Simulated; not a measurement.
# 12 H2 in a periodic box: molecular dynamics, part 3 of 3

Purpose: to see how the packed molecules move, order and perhaps react. The start is relaxed first. Runs: 300 steps of 0.5 fs under a Langevin thermostat at 350 K; 400 steps of 0.5 fs at constant energy, with velocities drawn for 350 K. The molecules were packed at random to 0.124 g/cm³.

DFT LDA, plane waves, PAW, scalar-relativistic, no spin polarisation. Earlier steps stand in the parts before.

**10. Frames from the trajectory**

Extended XYZ, with forces in eV/Å:

```xyz
24
Lattice="6.868 0.000 0.000 0.000 6.868 0.000 0.000 0.000 6.868" Properties=species:S:1:pos:R:3:forces:R:3 pbc="T T T" time_fs=50.0 T=334 dE=0.0489
H     3.452    2.212    2.667   -0.579    0.834    0.009
H     2.961    2.846    2.670    0.662   -0.738    0.028
H     6.712    0.879    4.975    0.954   -0.779   -0.279
H     7.397    0.482    4.783   -1.153    0.586    0.289
H     4.400    0.430    4.614   -0.495   -1.361    0.011
H     4.628    1.123    4.585    0.377    1.353   -0.056
H     2.689    4.889    4.347    0.185   -0.599   -1.126
H     2.581    5.225    4.990   -0.183    0.599    1.133
H     2.212    2.030    4.643   -0.205    0.240    0.080
H     1.505    2.290    4.846    0.491   -0.088   -0.046
H     6.078    5.609    3.299    0.050    0.053    0.062
H     5.436    5.582    2.884   -0.084    0.027   -0.044
H     1.911    2.041    0.707   -0.297    0.246    0.208
H     2.422    1.610    0.362    0.330   -0.212   -0.281
H     7.181    7.035    0.560   -0.138   -0.247   -2.015
H     7.217    7.122    1.267    0.062    0.205    2.031
H     2.250    7.305    2.742   -0.037    0.044   -0.083
H     2.309    6.897    3.390   -0.018   -0.085    0.093
H     2.841    6.405    0.595    0.100   -0.482   -0.037
H     3.026    5.647    0.524   -0.088    0.471    0.017
H    -0.249    3.229    2.433    0.341    0.224   -0.327
H     0.208    3.645    1.953   -0.271   -0.309    0.287
H    -2.163    2.598   -0.658    0.444   -0.101    0.561
H    -1.652    2.480   -0.065   -0.447    0.118   -0.515
24
Lattice="6.868 0.000 0.000 0.000 6.868 0.000 0.000 0.000 6.868" Properties=species:S:1:pos:R:3:forces:R:3 pbc="T T T" time_fs=100.0 T=337 dE=0.0336
H     2.194    3.605    2.690   -0.184    0.186   -0.140
H     2.655    3.052    2.930    0.206   -0.289    0.117
H     6.811    0.101    4.940   -0.297   -0.175   -0.116
H     7.416    0.515    5.132    0.346    0.210    0.103
H     4.489    1.064    4.518    0.242    0.676   -0.268
H     4.308    0.411    4.820   -0.143   -0.777    0.329
H     2.688    4.829    5.132    0.127    0.080   -0.286
H     2.923    4.877    4.389   -0.104    0.029    0.338
H     2.598    2.249    5.001    0.323    0.034    0.580
H     2.881    2.234    5.744   -0.281    0.100   -0.999
H     5.484    5.820    3.309    0.080    0.185   -0.201
H     5.707    6.377    2.818   -0.043   -0.265    0.132
H     2.090    1.796    0.348   -0.369    0.066    0.246
H     1.460    2.232    0.481    0.170   -0.219    0.183
H     6.933    6.573    0.589   -0.079   -0.479    0.192
H     6.856    5.834    0.861    0.058    0.820   -0.240
H     2.437    6.741    3.447   -0.220   -0.501    0.819
H     2.579    7.136    2.837    0.143    0.518   -0.839
H     2.264    5.812    0.551    0.186   -0.041   -0.007
H     3.003    5.589    0.481   -0.200    0.046    0.019
H     0.906    4.062    0.925    1.215   -0.131   -0.549
H     0.243    4.081    1.235   -1.193   -0.078    0.561
H    -1.619    2.595   -0.220    0.144    0.254   -0.140
H    -1.952    2.024    0.149   -0.125   -0.248    0.167
24
Lattice="6.868 0.000 0.000 0.000 6.868 0.000 0.000 0.000 6.868" Properties=species:S:1:pos:R:3:forces:R:3 pbc="T T T" time_fs=150.0 T=331 dE=0.0583
H     2.249    3.833    2.886    1.419   -0.849    1.585
H     1.809    4.105    2.401   -1.405    0.873   -1.587
H     7.070    0.039    4.284   -0.631   -1.091   -1.704
H     7.272    0.409    4.858    0.600    1.075    1.753
H     4.642   -0.305    5.509   -0.029    0.836   -0.469
H     4.601    0.365    5.076    0.080   -0.579    0.474
H     3.260    5.433    4.724   -0.552   -0.644    0.992
H     2.958    5.049    5.379    0.357    0.513   -0.997
H     3.348    3.013    5.175   -0.036    0.136    0.084
H     3.502    2.450    4.682    0.039   -0.226   -0.089
H     5.138    6.262    2.983    0.013   -0.027    0.015
H     5.755    5.841    2.798   -0.037    0.042   -0.038
H     0.603    1.404    1.405    0.365    0.035    0.093
H     1.349    1.286    1.591   -0.283    0.125   -0.035
H     6.412    7.018    0.512    0.294   -1.564   -0.556
H     6.587    6.258    0.238   -0.358    1.375    0.472
H     2.410    6.880    2.820    0.408    0.264   -0.758
H     2.129    6.607    3.454   -0.229   -0.335    0.766
H     2.633    5.692    1.006   -0.188   -0.240    0.552
H     2.864    6.005    0.362    0.185    0.248   -0.557
H     0.505    3.983   -0.082   -0.996    0.804    0.346
H     1.065    3.551   -0.272    0.995   -0.766   -0.306
H    -1.140    2.410    0.843    0.505    0.387    0.339
H    -1.665    2.022    0.479   -0.519   -0.391   -0.376
24
Lattice="6.868 0.000 0.000 0.000 6.868 0.000 0.000 0.000 6.868" Properties=species:S:1:pos:R:3:forces:R:3 pbc="T T T" time_fs=200.0 T=371 dE=-0.0669
H     1.430    4.532    2.106   -0.651   -0.110   -0.648
H     1.944    4.605    2.636    0.623    0.111    0.673
H     7.136    0.308    4.097    0.077    0.210   -0.235
H     7.011   -0.211    4.633   -0.102   -0.355    0.350
H     3.947    0.958    5.310    0.397   -1.150    0.978
H     4.144    0.369    5.854   -0.374    0.999   -0.954
H     2.464    4.974    5.645    0.155    0.728   -0.967
H     2.564    5.455    4.991   -0.108   -0.692    0.986
H     4.277    2.634    4.382    0.831   -0.192   -0.014
H     3.564    2.839    4.359   -0.879    0.343   -0.067
H     5.277    6.111    3.133    0.186    0.140    0.230
H     5.044    5.716    2.528   -0.026   -0.172   -0.281
H     1.371    1.828    3.176    0.177    0.136    0.075
H     0.813    1.572    2.727   -0.120    0.009   -0.195
H     6.377    5.573    0.293    0.169    0.072   -0.281
H     6.760    5.701   -0.373   -0.167   -0.036    0.312
H     2.828    6.750    3.690   -0.164    0.096    0.120
H     3.215    6.530    3.065   -0.021   -0.003   -0.185
H     3.236    6.583    1.003    0.308    0.511    0.782
H     2.973    6.148    0.459   -0.311   -0.548   -0.658
H     0.620    3.005   -1.138   -0.189    0.801   -0.179
H     0.468    3.772   -1.290    0.174   -0.874    0.171
H    -0.918    1.814    1.260   -0.117    0.099   -0.315
H    -1.188    2.043    0.565    0.131   -0.126    0.303
```

Reading of run 2. The temperature starts at 350 K and averages 346 K in the second half, where it ranges from 274 to 401 K. The total energy strays from its start by at most 0.19 meV/atom, 0.4 % of the mean kinetic energy, which is good for a step of 0.5 fs. Over the second half H atoms stand 1.9 Å (root mean square) from where they began, and the farthest move is 5.0 Å.

**11. Summary of results**

The summary covers parts 1 to 3.

```
                                    quantity                                   value
                     relaxation of the start                 1 moves, 0.515 eV lower
                               run 1: length                     300 steps of 0.5 fs
     run 1: temperature, first and last step                           335 and 357 K
             run 1: temperature, second half           mean 357 K, from 290 to 457 K
        run 1: potential energy, second half  +2 meV/atom from this run's first step
run 1: mean square displacement, second half                                H 2.6 Å²
                               run 2: length                     400 steps of 0.5 fs
     run 2: temperature, first and last step                           350 and 371 K
             run 2: temperature, second half           mean 346 K, from 274 to 401 K
        run 2: potential energy, second half  +0 meV/atom from this run's first step
   run 2: largest change of the total energy                           0.19 meV/atom
run 2: mean square displacement, second half                                H 3.6 Å²
```

What this shows: Mean temperatures of the second halves: 357 K, 346 K. In the last run: over the second half H atoms stand 1.9 Å (root mean square) from where they began, and the farthest move is 5.0 Å. 200 fs on 24 atoms is far too short and small for converged averages. The nuclei move classically, without zero-point motion, which matters most for hydrogen. The settings are cheap ones for dynamics (low accuracy level or one k-point).

Wall times with 24 atoms in the input: LDA relaxation, 1.6 s; LDA dynamics run (2 runs), 2.3 to 2.5 min each. They ran on one thread of Arm Neoverse V1. Launch command: `dft run input.yaml --threads 1 --pin off --max-ram 3072MiB --backend cpu --events-out ev --progress --plain --runs-dir out`. The times give a sense of scale, and aren't a controlled comparison. The hosts were shared, so the times are rough. The program was a development build.
